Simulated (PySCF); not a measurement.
**GaSiH4ClO (SMILES [SiH3][O][GaH][Cl]): levels of theory compared**

We compute a comparison of 5 runs (B3LYP/def2-SVP, B3LYP/ma-def2-SVP, B3LYP/def2-SVPD, B3LYP/def2-TZVP, B3LYP/ma-def2-TZVP) of GaSiH4ClO. The job is set up through a Python script.

The results are computed with PySCF 2.14.0.

## 1. The system as given

GaSiH4ClO: 8 atoms, total charge 0, spin state singlet. As SMILES, `[SiH3][O][GaH][Cl]`. Geometry: a GFN2-xTB relaxation, a rough one for these elements and not checked as a minimum. This is one conformer, not always the lowest.

Bond lengths: Si1–O2 1.637 Å, O2–Ga3 1.736 Å, Ga3–Cl4 2.074 Å, Si1–H5 1.466 Å, Si1–H6 1.464 Å, Si1–H7 1.463 Å, Ga3–H8 1.525 Å. Angles: Si1–O2–Ga3 165.3°, O2–Ga3–Cl4 116.7°, O2–Si1–H5 108.7°, O2–Si1–H6 105.6°, O2–Si1–H7 105.2°, O2–Ga3–H8 111.3°, Cl4–Ga3–H8 132.0°, H5–Si1–H6 111.9°, H5–Si1–H7 112.1°, H6–Si1–H7 112.9°.

## 2. The charge distribution at B3LYP/def2-SVP (run 1)

The input, input.py:

```python
import numpy
from pyscf import gto, scf, dft, lo

mol = gto.Mole()
mol.atom = '''
Si     0.278220     1.455140    -0.011200
O      0.123080    -0.154130     0.246330
Ga    -0.277910    -1.839910     0.145100
Cl    -1.307690    -2.453380    -1.547870
H     -0.256520     1.772020    -1.338690
H     -0.491010     2.099300     1.054510
H      1.713520     1.722680     0.082360
H      0.218320    -2.601730     1.369460
'''
mol.max_memory = 1860
mol.verbose = 3
mol.basis = 'def2-svp'
mol.charge = 0
mol.build()

mf = dft.RKS(mol)
mf.xc = 'b3lyp'
mf.grids.level = 4
mf.conv_tol = 1e-10
mf.kernel()
if not mf.converged:
    mf = mf.newton().run(mf.mo_coeff, mf.mo_occ)

etot = mf.e_tot
print('E = %.10f Eh' % etot)
mf.analyze()
quad = mf.quad_moment()
occ = mf.mo_coeff[:, mf.mo_occ > 0]
iaos = lo.vec_lowdin(lo.iao.iao(mol, occ), mf.get_ovlp())
c = iaos.T @ mf.get_ovlp() @ occ
pop_iao, q_iao = scf.hf.mulliken_pop(lo.iao.reference_mol(mol), (c * mf.mo_occ[mf.mo_occ > 0]) @ c.T, numpy.eye(c.shape[0]), verbose=0)
print('IAO charges', numpy.round(q_iao, 4))
```

Command:

```bash
$ OMP_NUM_THREADS=1 python input.py
```

The program printed:

```text
converged SCF energy = -2751.82209784274
[... 8 lines left out ...]
MO #7   energy= -40.6997622925367  occ= 2
[... 11 lines left out ...]
MO #19  energy= -3.65657366443972  occ= 2
[... 11 lines left out ...]
MO #31  energy= -0.392562420628316 occ= 2
[... 11 lines left out ...]
MO #43  energy= 0.0898585158274722 occ= 0
[... 11 lines left out ...]
MO #55  energy= 0.407844479941407  occ= 0
[... 11 lines left out ...]
MO #67  energy= 0.796061594171485  occ= 0
[... 11 lines left out ...]
MO #79  energy= 1.29118033673814   occ= 0
[... 11 lines left out ...]
MO #91  energy= 2.00623997120823   occ= 0
[... 20 lines left out ...]
Dipole moment(X, Y, Z, Debye):  0.28423, -0.23234,  0.65088
[... 2 lines left out ...]
IAO charges [ 0.9053 -0.8255  0.8106 -0.275  -0.1608 -0.1571 -0.1561 -0.1413]
```

Run time: 11 s. Hardware: 1 thread of Intel Xeon 6975P-C (Granite Rapids), shared host; peak memory 0.54 GiB.

Atomic charges (e):

```csv
atom,Mulliken,IAO
Si1,+0.647,+0.905
O2,-0.577,-0.826
Ga3,+0.604,+0.811
Cl4,-0.197,-0.275
H5,-0.127,-0.161
H6,-0.129,-0.157
H7,-0.128,-0.156
H8,-0.093,-0.141
```

## 3. The charge distribution at B3LYP/ma-def2-SVP (run 2)

The input, calc.py:

```python
import numpy
from pyscf import gto, scf, dft, lo

system = gto.M(
    atom='''
Si   0.278220   1.455140  -0.011200
O    0.123080  -0.154130   0.246330
Ga  -0.277910  -1.839910   0.145100
Cl  -1.307690  -2.453380  -1.547870
H   -0.256520   1.772020  -1.338690
H   -0.491010   2.099300   1.054510
H    1.713520   1.722680   0.082360
H    0.218320  -2.601730   1.369460
''',
    verbose=3,
    basis='ma-def2-svp',
    max_memory=1860,
)

mf = dft.RKS(system, xc='b3lyp')
mf.conv_tol = 1e-10
mf.grids.level = 4
mf.kernel()
if not mf.converged:
    mf = mf.newton().run(mf.mo_coeff, mf.mo_occ)

e_final = mf.e_tot
print('Final energy', e_final)
dip = mf.dip_moment()
pop, q = mf.mulliken_pop()
quad = mf.quad_moment()
occ = mf.mo_coeff[:, mf.mo_occ > 0]
iaos = lo.vec_lowdin(lo.iao.iao(system, occ), mf.get_ovlp())
c = iaos.T @ mf.get_ovlp() @ occ
pop_iao, q_iao = scf.hf.mulliken_pop(lo.iao.reference_mol(system), (c * mf.mo_occ[mf.mo_occ > 0]) @ c.T, numpy.eye(c.shape[0]), verbose=0)
print('IAO charges', numpy.round(q_iao, 4))
```

Command:

```bash
$ OMP_NUM_THREADS=1 python calc.py
```

The program printed:

```text
converged SCF energy = -2751.82758642147
Final energy -2751.827586421468
Dipole moment(X, Y, Z, Debye):  0.41347, -0.22759,  0.89452
[... 118 lines left out ...]
IAO charges [ 0.9128 -0.844   0.8327 -0.2914 -0.1597 -0.1559 -0.1547 -0.1397]
```

Run time: 12 s. Hardware: 1 thread of Intel Xeon 6975P-C (Granite Rapids), shared host; peak memory 0.57 GiB.

Atomic charges (e):

```csv
atom,Mulliken,IAO
Si1,+0.140,+0.913
O2,-0.134,-0.844
Ga3,+0.318,+0.833
Cl4,-0.275,-0.291
H5,-0.026,-0.160
H6,-0.032,-0.156
H7,-0.031,-0.155
H8,+0.040,-0.140
```

Runs 3 to 4 aren't shown in full; the table further down has their settings and results.

## 4. Energy and one-electron properties at B3LYP/ma-def2-TZVP (run 5)

The input, calc.py:

```python
import numpy
from pyscf import gto, scf, dft, lo

mol = gto.M(
    atom='''
Si     0.525760     2.749816    -0.021165
O      0.232587    -0.291263     0.465496
Ga    -0.525174    -3.476926     0.274199
Cl    -2.471176    -4.636216    -2.925050
H     -0.484753     3.348632    -2.529757
H     -0.927874     3.967102     1.992735
H      3.238084     3.255393     0.155638
H      0.412565    -4.916557     2.587904
''',
    max_memory=1860,
    basis='ma-def2-tzvp',
    unit='bohr',
    spin=0,
    verbose=3,
)

mf = dft.RKS(mol)
mf.xc = 'b3lyp'
mf.grids.level = 4
mf.conv_tol = 1e-10
mf.kernel()
if not mf.converged:
    mf = mf.newton().run(mf.mo_coeff, mf.mo_occ)

e_tot = mf.e_tot
print('E = %.10f Eh' % e_tot)
mf.analyze()
quad = mf.quad_moment()
occ = mf.mo_coeff[:, mf.mo_occ > 0]
iaos = lo.vec_lowdin(lo.iao.iao(mol, occ), mf.get_ovlp())
c = iaos.T @ mf.get_ovlp() @ occ
pop_iao, q_iao = scf.hf.mulliken_pop(lo.iao.reference_mol(mol), (c * mf.mo_occ[mf.mo_occ > 0]) @ c.T, numpy.eye(c.shape[0]), verbose=0)
print('IAO charges', numpy.round(q_iao, 4))
```

Command:

```bash
$ OMP_NUM_THREADS=1 python calc.py
```

The program printed:

```text
converged SCF energy = -2752.43633015505
[... 11 lines left out ...]
MO #10  energy= -7.21506192787333  occ= 2
[... 22 lines left out ...]
MO #33  energy= -0.361638618852723 occ= 2
[... 22 lines left out ...]
MO #56  energy= 0.129555232077653  occ= 0
[... 22 lines left out ...]
MO #79  energy= 0.45827663135572   occ= 0
[... 22 lines left out ...]
MO #102 energy= 0.98811523861186   occ= 0
[... 22 lines left out ...]
MO #125 energy= 1.75323305688712   occ= 0
[... 22 lines left out ...]
MO #148 energy= 2.30551250628512   occ= 0
[... 22 lines left out ...]
MO #171 energy= 4.29468242454674   occ= 0
[... 31 lines left out ...]
Dipole moment(X, Y, Z, Debye):  0.36396, -0.34356,  0.83505
[... 2 lines left out ...]
IAO charges [ 0.9359 -0.8617  0.8452 -0.2942 -0.1642 -0.1607 -0.1596 -0.1405]
```

Wall time 31 s (1 thread of Intel Xeon 6975P-C (Granite Rapids), shared host); peak memory 1.8 GiB.

Atomic charges (e):

```csv
atom,Mulliken,IAO
Si1,+0.284,+0.936
O2,-0.197,-0.862
Ga3,+0.336,+0.845
Cl4,-0.184,-0.294
H5,-0.063,-0.164
H6,-0.068,-0.161
H7,-0.068,-0.160
H8,-0.041,-0.141
```

## 5. The series

```csv
run,level,energy (Eh),dipole moment (D),HOMO energy (eV),LUMO energy (eV),wall time
1,B3LYP/def2-SVP,-2751.822098,0.75,-8.12,-1.20,11 s
2,B3LYP/ma-def2-SVP,-2751.827586,1.01,-8.32,-1.47,12 s
3,B3LYP/def2-SVPD,-2751.838683,0.99,-8.30,-1.45,17 s
4,B3LYP/def2-TZVP,-2752.435350,0.92,-8.27,-1.39,26 s
5,B3LYP/ma-def2-TZVP,-2752.436330,0.97,-8.30,-1.47,31 s
```

Convergence of the HOMO energy of singlet GaSiH4ClO with the basis set, against the last point:

```csv
basis set,from the last (eV),wall time
def2-SVP,+0.1801,11 s
ma-def2-SVP,-0.0218,12 s
def2-SVPD,-0.0016,17 s
def2-TZVP,+0.0260,26 s
ma-def2-TZVP,+0.0000,31 s
```

Convergence of the total energy of singlet GaSiH4ClO with the basis set, against the last point:

```csv
basis set,from the last (mEh),wall time
def2-SVP,+614.232,11 s
ma-def2-SVP,+608.744,12 s
def2-SVPD,+597.647,17 s
def2-TZVP,+0.980,26 s
ma-def2-TZVP,+0.000,31 s
```

## 6. Results

```
            quantity           value
 run 5: total energy  -2752.43633 Eh
run 5: dipole moment          0.97 D
  run 5: HOMO energy        -8.30 eV
  run 5: LUMO energy        -1.47 eV
run 5: HOMO–LUMO gap         6.83 eV
```

What this shows: For the HOMO energy of singlet GaSiH4ClO to stay within 0.1 eV of the last point, ma-def2-SVP is the first point of the series from which all later ones do (12 s against 31 s). The dipole moment (its size) runs from 0.75 D (B3LYP/def2-SVP) to 1.01 D (B3LYP/ma-def2-SVP). The HOMO–LUMO gap runs from 6.83 eV (B3LYP/ma-def2-TZVP) to 6.92 eV (B3LYP/def2-SVP). All runs together took 98 s, the longest 31 s.
